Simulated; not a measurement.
# HfAu2: one candidate structure, part 3 of 3

Where does HfAu2 go from the start given, marcasite type (Pnnm, No. 58)?

DFT PBE, scalar-relativistic, plane waves, PAW. Earlier steps stand in the parts before.

## (5) Relaxing cell and atoms

The input, input.yaml:

```yaml
crystal:
  lattice:
    - [-1.7328975612, 1.8505733381, 4.3866045675]
    - [1.7328975612, -1.8505733381, 4.3866045675]
    - [1.7328975612, 1.8505733381, -4.3866045675]
  atoms:
    - { symbol: Hf, position: [0.0, 0.0, 0.0] }
    - { symbol: Au, position: [0.3333874649, 0.3333874649, 0.0] }
    - { symbol: Au, position: [0.6666125351, 0.6666125351, 0.0] }
basis:
  ecutwfc: 420
kpoints:
  mp_grid: { grid: [18, 18, 18] }
hamiltonian:
  xc: pbe
scf:
  occupations: { method: gaussian, width: 0.1 }
output:
  forces: true
  stress: true
  eigenvalues: true
relax:
  adjacent_minimum: "off"
  f_tol: 0.01
  max_steps: 80
  cell: { stress_tol: 0.05 }
```

The run is started by

```console
$ dft run input.yaml --threads 1 --pin off --max-ram 2560MiB --backend cpu --events-out ev --progress --plain --runs-dir out
```

The program printed:

```text
Warning: RAYON_NUM_THREADS=1 ignored (pool sized by the plan → 1); use --threads N
basis.fft_grid_basis auto: the FFT boxes are laid along the combinations [[1, 0, 1], [0, 1, 1], [0, 0, 1]] of the cell's own vectors, 3.701, 3.466 and 5.067 Å long. The dense box has 25×24×36 points. Along the cell's own vectors, as sized, it would have 36×36×36, 2.16 times as many. Of the 8 symmetry operations that the crystal satisfies within crystal.symmetry.tolerance (time reversal apart; of a slab, those that keep its plane) the dense box along the cell's own vectors carries 8, and the one as laid loses 6 of those. basis.fft_grid_basis: typed keeps the cell's own vectors: state it where this run's energies or levels are differenced outside the engine with another run's, or held beside a run that keeps those vectors.
Engine: dft, aarch64-unknown-linux-gnu
Pseudopotentials: kind: paw
Pseudopotential: Hf, paw, valence charge 26, recommended cutoff 420 eV (normal), Hf.paw
Pseudopotential: Au, paw, valence charge 19, recommended cutoff 420 eV (normal), Au.paw
Functional definition: PBE
  parameter kappa = 0.804
  parameter beta = 0.06672455060314922
  exchange = pbe_x(kappa = kappa, mu = beta*pi^2/3)
  correlation = pbe_c(beta = beta)
Crystal: 3 atoms, lattice volume = 56.269 Å³
Basis set: ecut = 420 eV, 1109 PW (Γ), FFT grids on a1+a3, a2+a3, a3, exchange–correlation on 50×48×72 points (8 copies of the dense FFT grid, shifted against one another)
Bands: 39, of which v1, the nominal top of the filled ones, is band 32 counted from 1 (31 counted from 0)
Symmetry: 8 space group operations
Space group: Immm (ITA 71), of the structure as read, at distance tolerance 3.8e-5 Å
k-points: 865 of 5832
Non-local potential: Hf, projectors of the file, l = 0: 3, l = 1: 2, l = 2: 2, l = 3: 3
Non-local potential: Au, projectors of the file, l = 0: 3, l = 1: 2, l = 2: 2, l = 3: 1
PAW form: soft (Blöchl's): semilocal exchange-correlation on the pseudo side does not see the compensation charge
PAW one-centre angular grid: Hf, 590 points (default); XC on 64 Gauss nodes
PAW one-centre angular grid: Au, 590 points (default); XC on 64 Gauss nodes
Initial density: superposition of atomic densities (neutral atoms: chi_scale 0, normalization atom), corrected by the library's trained network
Initial wavefunctions: pseudopotential atomic-orbital guess
Functional: x = pbe(κ = 0.804, μ = 0.2195149727645171), c = pbe(β = 0.06672455060314922)
SCF iter   1: F=—  HF=-42021.729461 eV  |F-HF|=—  |Δ(HF+E_count)|=         —  Δρ=5.42e-3  dr2=1.69e-2  ethr=1.77e-3  ⟨swp⟩=5.5  Hψ=108662  notcnv=0
preconditioner: auto → Kerker (q_TF=auto, 2.787 Å⁻¹)  [metal: Δε(μ)=0.002 eV  Ē_g=14.446 eV  σ=0.100 eV  W_gap=0.01  n_scr=18 (ndim 8)  ℏωp=33.6 eV  f_vac=0.000  D(μ)=1.68/eV (n_scr^D=10)]
SCF iter   2: F=—  HF=-42021.729108 eV  |F-HF|=—  |Δ(HF+E_count)|=   3.53e-4  Δρ=3.30e-3  dr2=7.51e-3  ethr=2.64e-5  ⟨swp⟩=1.6  Hψ=41500  notcnv=0  defer=1
SCF iter   3: F=—  HF=-42021.728028 eV  |F-HF|=—  |Δ(HF+E_count)|=   1.08e-3  Δρ=5.53e-4  dr2=1.72e-4  ethr=1.17e-5  ⟨swp⟩=2.0  Hψ=42837  notcnv=0  defer=1
SCF iter   4: F=—  HF=-42021.728038 eV  |F-HF|=—  |Δ(HF+E_count)|=   1.01e-5  Δρ=3.59e-4  dr2=6.47e-5  ethr=2.68e-7  ⟨swp⟩=2.0  Hψ=58148  notcnv=0  defer=1
SCF iter   5: F=—  HF=-42021.727981 eV  |F-HF|=—  |Δ(HF+E_count)|=   5.65e-5  Δρ=1.06e-4  dr2=7.43e-6  ethr=1.01e-7  ⟨swp⟩=2.0  Hψ=57272  notcnv=0  defer=1
SCF iter   6: F=—  HF=-42021.727973 eV  |F-HF|=—  |Δ(HF+E_count)|=   8.38e-6  Δρ=3.61e-5  dr2=8.11e-7  ethr=1.16e-8  ⟨swp⟩=2.2  Hψ=52965  notcnv=0  defer=1
SCF iter   7: F=—  HF=-42021.727973 eV  |F-HF|=—  |Δ(HF+E_count)|=   8.94e-8  Δρ=1.54e-5  dr2=1.25e-7  ethr=1.27e-9  ⟨swp⟩=2.0  Hψ=58126  notcnv=0  defer=1
SCF iter   8: F=-42021.727973 eV  HF=-42021.727973 eV  |F-HF|=7.18e-9  |Δ(HF+E_count)|=   1.94e-8  Δρ=4.01e-6  dr2=1.45e-8  ethr=1.56e-10  ⟨swp⟩=7.8  Hψ=130901  notcnv=0
SCF 1 converged in 8 iterations: F = -42021.727973 eV  dr2 = 1.45e-8
relax step   1: F+E_penalty+E_count = -42021.72797305 eV  Δ(F+E_penalty+E_count) = +0.000e0 eV  max|allowed force component| = 4.642e-2 eV/Å  Δτ_max = 0.0000 Å  P = -0.010 GPa  Ω = 56.269 Å³  (8 SCF iters, dr2 threshold 1.00e-7 eV, accepted)
Crystal: 3 atoms, lattice volume = 56.257 Å³
Initial density: handed on by an earlier stage of this run
Initial wavefunctions: those handed on with the density
iter 1 solved again at ethr=3.77e-6 eV; its pass at ethr=3.10e-3 eV (dr2=2.42e-3 eV) is discarded
SCF iter   1: F=—  HF=-42021.728871 eV  |F-HF|=—  |Δ(HF+E_count)|=         —  Δρ=1.66e-3  dr2=2.21e-3  ethr=3.77e-6  ⟨swp⟩=2.0  Hψ=140176  notcnv=0
preconditioner: auto → Kerker (q_TF=auto, 2.788 Å⁻¹)  [metal: Δε(μ)=0.001 eV  Ē_g=14.446 eV  σ=0.100 eV  W_gap=0.00  n_scr=18 (ndim 8)  ℏωp=33.6 eV  f_vac=0.000  D(μ)=1.68/eV (n_scr^D=10)]
SCF iter   2: F=—  HF=-42021.728449 eV  |F-HF|=—  |Δ(HF+E_count)|=   4.21e-4  Δρ=9.55e-4  dr2=7.75e-4  ethr=3.46e-6  ⟨swp⟩=1.1  Hψ=33797  notcnv=0
SCF iter   3: F=—  HF=-42021.728206 eV  |F-HF|=—  |Δ(HF+E_count)|=   2.43e-4  Δρ=1.23e-4  dr2=1.60e-5  ethr=1.21e-6  ⟨swp⟩=2.0  Hψ=44945  notcnv=0
SCF iter   4: F=—  HF=-42021.728196 eV  |F-HF|=—  |Δ(HF+E_count)|=   1.07e-5  Δρ=8.23e-5  dr2=4.01e-6  ethr=2.51e-8  ⟨swp⟩=2.0  Hψ=59772  notcnv=0
SCF iter   5: F=—  HF=-42021.728190 eV  |F-HF|=—  |Δ(HF+E_count)|=   5.66e-6  Δρ=3.90e-5  dr2=8.29e-7  ethr=6.26e-9  ⟨swp⟩=2.1  Hψ=59888  notcnv=0
SCF iter   6: F=-42021.728190 eV  HF=-42021.728190 eV  |F-HF|=1.33e-7  |Δ(HF+E_count)|=   8.74e-8  Δρ=1.18e-5  dr2=1.30e-7  ethr=2.10e-10  ⟨swp⟩=3.0  Hψ=138448  notcnv=0
SCF 2 converged in 6 iterations: F = -42021.728190 eV  dr2 = 1.30e-7
relax step   2: F+E_penalty+E_count = -42021.72818977 eV  Δ(F+E_penalty+E_count) = -2.167e-4 eV  max|allowed force component| = 6.592e-2 eV/Å  Δτ_max = 0.0090 Å  P = -0.034 GPa  Ω = 56.257 Å³  energy of the carried Pulay correction = +3.959e-6 eV  (6 SCF iters, dr2 threshold 1.35e-7 eV, accepted)
Crystal: 3 atoms, lattice volume = 56.251 Å³
Basis set: ecut = 420 eV, 1101 PW (Γ), FFT grids on a1+a3, a2+a3, a3, exchange–correlation on 50×48×72 points (8 copies of the dense FFT grid, shifted against one another)
iter 1 solved again at ethr=6.98e-7 eV; its pass at ethr=3.10e-3 eV (dr2=4.47e-4 eV) is discarded
SCF iter   1: F=—  HF=-42021.728837 eV  |F-HF|=—  |Δ(HF+E_count)|=         —  Δρ=7.13e-4  dr2=3.58e-4  ethr=6.98e-7  ⟨swp⟩=2.0  Hψ=138986  notcnv=0
preconditioner: auto → Kerker (q_TF=auto, 2.788 Å⁻¹)  [metal: Δε(μ)=0.003 eV  Ē_g=14.447 eV  σ=0.100 eV  W_gap=0.02  n_scr=18 (ndim 8)  ℏωp=33.6 eV  f_vac=0.000  D(μ)=1.69/eV (n_scr^D=10)]
SCF iter   2: F=—  HF=-42021.728767 eV  |F-HF|=—  |Δ(HF+E_count)|=   7.00e-5  Δρ=4.14e-4  dr2=1.28e-4  ethr=5.60e-7  ⟨swp⟩=1.0  Hψ=33735  notcnv=0
SCF iter   3: F=—  HF=-42021.728719 eV  |F-HF|=—  |Δ(HF+E_count)|=   4.85e-5  Δρ=5.34e-5  dr2=2.49e-6  ethr=2.00e-7  ⟨swp⟩=2.0  Hψ=44995  notcnv=0
SCF iter   4: F=—  HF=-42021.728718 eV  |F-HF|=—  |Δ(HF+E_count)|=   1.90e-7  Δρ=3.15e-5  dr2=7.04e-7  ethr=4.24e-10  ⟨swp⟩=6.1  Hψ=162018  notcnv=0
SCF iter   5: F=-42021.728718 eV  HF=-42021.728718 eV  |F-HF|=3.57e-8  |Δ(HF+E_count)|=   7.62e-7  Δρ=1.55e-5  dr2=1.23e-7  ethr=4.24e-10  ⟨swp⟩=5.7  Hψ=132609  notcnv=0
SCF 3 converged in 5 iterations: F = -42021.728718 eV  dr2 = 1.23e-7
relax step   3: F+E_penalty+E_count = -42021.72871766 eV  Δ(F+E_penalty+E_count) = -5.279e-4 eV  max|allowed force component| = 1.776e-2 eV/Å  Δτ_max = 0.0036 Å  P = +0.012 GPa  Ω = 56.251 Å³  energy of the carried Pulay correction = +5.975e-6 eV  (5 SCF iters, dr2 threshold 2.72e-7 eV, accepted)
[... 13 lines left out ...]
relax step   4: F+E_penalty+E_count = -42021.72928952 eV  Δ(F+E_penalty+E_count) = -5.719e-4 eV  max|allowed force component| = 1.496e-3 eV/Å  Δτ_max = 0.0010 Å  P = -0.145 GPa  Ω = 56.323 Å³  energy of the carried Pulay correction = -1.843e-5 eV  (7 SCF iters, dr2 threshold 5.04e-8 eV, accepted)
[... 12 lines left out ...]
relax step   5: F+E_penalty+E_count = -42021.72962473 eV  Δ(F+E_penalty+E_count) = -3.352e-4 eV  max|allowed force component| = 6.063e-3 eV/Å  Δτ_max = 0.0002 Å  P = +0.102 GPa  Ω = 56.233 Å³  energy of the carried Pulay correction = +1.222e-5 eV  (7 SCF iters, dr2 threshold 1.28e-7 eV, accepted)
[... 11 lines left out ...]
relax step   6: F+E_penalty+E_count = -42021.72971707 eV  Δ(F+E_penalty+E_count) = -9.234e-5 eV  max|allowed force component| = 1.618e-3 eV/Å  Δτ_max = 0.0007 Å  P = +0.018 GPa  Ω = 56.261 Å³  energy of the carried Pulay correction = +2.536e-6 eV  (6 SCF iters, dr2 threshold 4.43e-8 eV, accepted)
[... 12 lines left out ...]
relax step   7: F+E_penalty+E_count = -42021.72972261 eV  Δ(F+E_penalty+E_count) = -5.534e-6 eV  max|allowed force component| = 1.391e-3 eV/Å  Δτ_max = 0.0000 Å  P = -0.000 GPa  Ω = 56.270 Å³  energy of the carried Pulay correction = -4.508e-7 eV  (8 SCF iters, accepted)
Basis set: ecut = 420 eV, 1079 PW (Γ), FFT grids on a1+a3, a2+a3, a3, exchange–correlation on 48×48×72 points (8 copies of the dense FFT grid, shifted against one another)
Initial wavefunctions: pseudopotential atomic-orbital guess (no wavefunctions were taken with the density)
iter 1 solved again at ethr=1.14e-8 eV; its pass at ethr=3.10e-3 eV (dr2=7.30e-6 eV) is discarded
SCF iter   1: F=—  HF=-42021.729685 eV  |F-HF|=—  |Δ(HF+E_count)|=         —  Δρ=1.73e-4  dr2=7.93e-7  ethr=1.14e-8  ⟨swp⟩=3.4  Hψ=207969  notcnv=0
preconditioner: auto → Kerker (q_TF=auto, 2.787 Å⁻¹)  [metal: Δε(μ)=0.003 eV  Ē_g=14.447 eV  σ=0.100 eV  W_gap=0.02  n_scr=22 (ndim 8)  ℏωp=33.6 eV  f_vac=0.000  D(μ)=1.77/eV (n_scr^D=10)]
SCF iter   2: F=—  HF=-42021.729726 eV  |F-HF|=—  |Δ(HF+E_count)|=   4.12e-5  Δρ=8.86e-5  dr2=2.11e-7  ethr=1.24e-9  ⟨swp⟩=1.2  Hψ=36395  notcnv=0
SCF iter   3: F=—  HF=-42021.729738 eV  |F-HF|=—  |Δ(HF+E_count)|=   1.17e-5  Δρ=3.64e-6  dr2=2.95e-9  ethr=3.30e-10  ⟨swp⟩=2.0  Hψ=51239  notcnv=0
SCF iter   4: F=—  HF=-42021.729738 eV  |F-HF|=—  |Δ(HF+E_count)|=   1.43e-9  Δρ=1.80e-6  dr2=5.15e-10  ethr=4.62e-12  ⟨swp⟩=3.0  Hψ=65539  notcnv=0
SCF iter   5: F=—  HF=-42021.729738 eV  |F-HF|=—  |Δ(HF+E_count)|=   1.19e-9  Δρ=3.05e-7  dr2=2.37e-11  ethr=1.00e-12  ⟨swp⟩=5.0  Hψ=189815  notcnv=0
SCF iter   6: F=-42021.729738 eV  HF=-42021.729738 eV  |F-HF|=0.00e0  |Δ(HF+E_count)|=  1.46e-11  Δρ=9.85e-8  dr2=3.90e-12  ethr=1.00e-12  ⟨swp⟩=6.0  Hψ=151139  notcnv=0
SCF 8 converged in 6 iterations: F = -42021.729738 eV  dr2 = 3.90e-12
relax step   8: F+E_penalty+E_count = -42021.72973797 eV  Δ(F+E_penalty+E_count) = -1.536e-5 eV  max|allowed force component| = 1.396e-3 eV/Å  Δτ_max = 0.0000 Å  P = -0.002 GPa  Ω = 56.270 Å³  stress off target by 1.41e-2 GPa  SCF on the basis re-selected at this cell (its energy is not comparable with the rows above)  (6 SCF iters)
basis re-selected at this cell: Δ(F+E_penalty+E_count) = -1.536e-5 eV, ΔP = -0.002 GPa vs the last step (what re-selecting the basis moved, of the pressure what is left beyond the Pulay correction that the steps carried, after the strain that the cell walked since its last selection, with what the two solves' SCF thresholds leave and, on support functions, any second-order correction that the steps lacked; it is no measure of the basis error at this ecutwfc). The dense FFT grid was sized anew with the basis: this SCF ran on 24×24×36 points, the steps before it on 25×24×36, so part of this shift can come from that change (see relax.cell in the input reference). This SCF's stress stands 1.41e-2 GPa from its target on what of the cell is left free (relax.cell.stress_tol is 5.00e-2 GPa) and its largest allowed force component is 1.40e-3 eV/Å (relax.f_tol is 1.00e-2 eV/Å): within both
SCF converged after 6 iterations
Free energy (F): -42021.729738 eV
Harris-Foulkes:  -42021.729738 eV  (|F-HF|=0.00e0)
Internal energy: -42021.720880 eV  (E = F + TS)
E sigma→0 (E₀):  -42021.725309 eV
Entropy (-TS):   -0.008858 eV (-2.953 meV/atom)
Fermi energy:    21.272366 eV
--- Per-component energies (eV) ---
  E_band       = -395.248940
  E_kinetic    = 1628.570719
  E_local      = -8497.954628  (includes V_loc(G=0)·N_el)
  E_nonlocal   = -1102.475669
  E_hartree    = 3844.009470
  E_xc         = -757.160872
  E_vxc        = -818.225410  (∫ρ·V_xc dr)
  E_paw        = -26336.507687  (= ΣΔE_a)
  E_vpaw       = 706.814442  (= ΣTr[D̂ρ^β])
  E_aug_tail   = 0.002785  (compensation charges beyond the density's cutoff)
  E_ewald      = -10800.204998
  E_smearing   = -0.008858  (= −TS)
  E_closure    = 0.000000  (closes the sum)
  Σ components = -42021.729738   (vs F -42021.729738, Δ=0.00e0)
--- Forces (eV/Å), atoms counted from 1 ---
  atom   1  Hf     0.00000000     0.00000000     0.00000000
  atom   2  Au     0.00000000     0.00000000     0.00139639
  atom   3  Au     0.00000000     0.00000000    -0.00139639
  max |Σ_I F_I| component: 2.17e-19 eV/Å
--- Stress (GPa, compression-positive) ---
        0.006491       0.000000       0.000000
        0.000000       0.002165       0.000000
        0.000000       0.000000      -0.014056
  P = ⅓ Tr σ = -0.0018 GPa (-0.018 kbar)
--- Band table (eV; the first three rows and the last of 865) ---
  k-point 0: bands = ["-85.4614", "-85.4533", "-41.8944", "-36.9666", "-36.8851", "-36.8611", "-36.8606", "-36.8013", "-36.8010", "-10.5314", "-10.4706", "-10.4686", "8.1398", "8.1398", "8.1402", "8.1443", "8.1485", "8.1585", "8.1587", "11.3976", "14.7414", "15.2624", "15.2830", "15.5111", "15.8435", "16.0503", "16.0548", "16.1799", "16.1827", "17.3541", "19.0442", "21.3540", "21.6745", "21.6904", "22.6291", "24.1201", "27.3240", "30.0930", "30.5104"]
  k-point 1: bands = ["-85.4613", "-85.4534", "-41.8942", "-36.9664", "-36.8878", "-36.8613", "-36.8567", "-36.8030", "-36.8010", "-10.5305", "-10.4743", "-10.4723", "8.1398", "8.1399", "8.1408", "8.1445", "8.1485", "8.1580", "8.1584", "11.4953", "14.7646", "15.2633", "15.2675", "15.4736", "15.7547", "16.0365", "16.0551", "16.1569", "16.3002", "17.3203", "19.1246", "21.3729", "21.4238", "21.6365", "23.1407", "24.0781", "27.3661", "29.2448", "29.7053"]
  k-point 2: bands = ["-85.4610", "-85.4537", "-41.8936", "-36.9659", "-36.8927", "-36.8626", "-36.8475", "-36.8086", "-36.8009", "-10.5282", "-10.4849", "-10.4826", "8.1399", "8.1403", "8.1426", "8.1451", "8.1484", "8.1565", "8.1577", "11.7780", "14.8335", "15.1374", "15.2552", "15.4806", "15.6262", "15.9749", "16.0627", "16.0923", "16.5097", "17.2812", "19.3322", "21.1509", "21.4413", "21.4948", "23.8985", "24.1028", "27.4709", "27.9418", "28.6652"]
  k-point 864: bands = ["-85.4599", "-85.4548", "-41.8952", "-36.9296", "-36.9207", "-36.8652", "-36.8647", "-36.7972", "-36.7969", "-10.5413", "-10.4692", "-10.4672", "8.1391", "8.1391", "8.1426", "8.1464", "8.1465", "8.1577", "8.1580", "13.4883", "14.0545", "14.1612", "14.1987", "15.4845", "15.4891", "15.5841", "16.6421", "16.6453", "16.6492", "16.9210", "17.6867", "21.2157", "23.4783", "23.4922", "23.4982", "24.2548", "25.0951", "25.1257", "29.9358"]
--- Relaxed structure (7 steps of the walk, 7 accepted, 1 SCFs on fresh bases) ---
  F+E_penalty+E_count = -42021.72973797 eV   max|allowed force component| = 1.396e-3 eV/Å   (the final SCF, on the basis selected at the relaxed cell)
  cell:  # Å, volume = 56.2701 Å³
    - [-1.788059098898222, 1.7904316886445866, 4.394183505631608]
    - [1.788059098898222, -1.7904316886445866, 4.394183505631608]
    - [1.788059098898222, 1.7904316886445866, -4.394183505631608]
  atoms:
    - { symbol: Hf, position: [-2.2399060678837627e-20, -2.2399060678837627e-20, 0.0] }
    - { symbol: Au, position: [0.3327864218514144, 0.3327864218514144, 0.0] }
    - { symbol: Au, position: [0.6672135781485855, 0.6672135781485855, 0.0] }
```

It took 14 min on 1 thread of Arm Neoverse V1, shared host; peak memory 1.4 GiB.

Step by step:

| step | E - E(step 1) (eV/cell) | largest force component (eV/Å) | pressure (GPa) | volume (Å³) |
| --- | --- | --- | --- | --- |
| 1 | 0.0000 | 0.0464 | -0.01 | 56.27 |
| 2 | -0.0002 | 0.0659 | -0.03 | 56.26 |
| 3 | -0.0007 | 0.0178 | 0.01 | 56.25 |
| 4 | -0.0013 | 0.0015 | -0.14 | 56.32 |
| 5 | -0.0017 | 0.0061 | 0.10 | 56.23 |
| 6 | -0.0017 | 0.0016 | 0.02 | 56.26 |
| 7 | -0.0017 | 0.0014 | 0.00 | 56.27 |
| 8 | -0.0018 | 0.0014 | 0.00 | 56.27 |

Step 1 is the start. Step 8 repeats the geometry before it on a plane-wave basis chosen anew for that cell, so its energy need not be comparable with the rows above.

Lengths and angles in the start's conventional setting:

|  | before | after | change |
| --- | --- | --- | --- |
| a (Å) | 3.466 | 3.576 | +3.2 % |
| b (Å) | 3.701 | 3.581 | -3.2 % |
| c (Å) | 8.773 | 8.788 | +0.2 % |
| volume (Å³/atom) | 18.76 | 18.76 | 0.0 % |
| shortest distance (Å) | 2.923 | 2.919 | -0.2 % |
| space group (0.01 Å) | Immm | I4/mmm | changed |

The run keeps the 8 symmetry operations of the start, so it could not have lowered the symmetry.

## (6) Results

The summary covers parts 1 to 3. Changes of volume or cell count from the first structure of part 1.

Formation energies count from the elements, computed with the same settings in runs not shown here.

```
                          quantity                                                                      value
               cell (conventional)  a = 3.578 Å, b = 3.578 Å, c = 8.788 Å, α = 90.00°, β = 90.00°, γ = 90.00°
                       space group                                                           I4/mmm (No. 139)
                            volume                                                              18.76 Å³/atom
                   gap on the mesh                                                               none (metal)
formation energy from the elements                                                             -0.570 eV/atom
```

In words: The structure ended in another space group than at the start: Pnnm to I4/mmm. With -0.57 eV/atom it lies under the elements, which doesn't yet make it stable against other compounds of them. Spin-orbit coupling is left out for Au, Hf.
